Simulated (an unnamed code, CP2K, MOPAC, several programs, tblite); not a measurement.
Energy against volume for CaPb3S4, ordered on the rocksalt lattice (Pm-3m) with 8 atoms a cell, at fixed shape and fractional coordinates, computed by several methods (PBE and r2SCAN, where shown, with plane waves in the unnamed code); the cell shown is that of r2SCAN. Space group Pm-3m (No. 221), cubic; a = 5.923 Å in the conventional setting, 25.97 Å³ an atom. Pb has 6 S at 2.96 Å; S has 4 Pb at 2.96 Å and 2 Ca at 2.96 Å; Ca has 6 S at 2.96 Å; S has 6 Pb at 2.96 Å. Computed, not measured; no magnetism was allowed, and whether the structure is a known phase isn't checked. Energies count from each curve's lowest point; fits are third-order Birch-Murnaghan.

```
CELL_PARAMETERS angstrom
5.92277 0.00000 0.00000
0.00000 5.92277 0.00000
0.00000 0.00000 5.92277
ATOMIC_POSITIONS crystal
Pb 0.50000 0.00000 0.00000
S 0.00000 0.50000 0.50000
Pb 0.00000 0.50000 0.00000
S 0.50000 0.00000 0.50000
Pb 0.00000 0.00000 0.50000
S 0.50000 0.50000 0.00000
Ca 0.50000 0.50000 0.50000
S 0.00000 0.00000 0.00000
```

Q: PBE/DZVP (CP2K), on the shape of the cell shown, gives
```
V (Å³/atom)  E (meV/atom)
     22.854         96.17
     24.413         25.20
     25.971          0.00
     27.529          8.28
     29.087         41.07
```
What equilibrium volume and bulk modulus follow?

A: V₀ = 26.30 Å³ an atom and B₀ = 54 GPa.

Q: PBE/SZV (CP2K), on the shape of the cell shown, gives

| V (Å³/atom) | E (meV/atom) |
| --- | --- |
| 22.854 | 42.55 |
| 24.413 | 0.00 |
| 25.971 | 7.72 |
| 27.529 | 50.79 |
| 29.087 | 118.51 |

This method gives a far smaller gap than DFT in a full basis, or none.
What equilibrium volume and bulk modulus follow?

A: V₀ = 24.89 Å³ an atom and B₀ = 73 GPa.

GFN2-xTB (tblite), on the shape of the cell shown, as a cluster of 64 atoms at the zone centre:
```csv
V (Å³/atom),E (meV/atom)
22.854,27.82
24.413,0.00
25.971,2.30
27.529,25.76
29.087,58.84
```
The points scatter about a smooth fit, so no fit is quoted.

light PBE (260 eV, its own mesh), on the shape of the cell shown:

| V (Å³/atom) | E (meV/atom) |
| --- | --- |
| 23.893 | 96.81 |
| 24.932 | 35.68 |
| 25.971 | 15.89 |
| 27.010 | 6.11 |
| 28.048 | 0.00 |
| 29.087 | 6.30 |

The points scatter about a smooth fit, as a low cutoff and a light mesh can make them, so no fit is quoted.

PM7 (MOPAC), on the shape of the cell shown, as a cluster of 64 atoms at the zone centre:
```
V (Å³/atom)  E (meV/atom)
     22.854        243.08
     24.413        107.25
     25.971         30.50
     27.529          0.00
     29.087         54.33
```
The points scatter about a smooth fit, so no fit is quoted.

Spin-orbit coupling is left out; in compounds of Pb, Bi, Tl or Hg it can lower a gap by up to about 1 eV, split its edges or invert the bands.

Wall time of the runs: PBE single point in the unnamed code (6 runs, 8 atoms), 0.69 to 1.1 s each on 2 threads. They ran on Arm Neoverse V2. Each time covers all that its run computed. The hosts were shared, and the unnamed code was a development build.
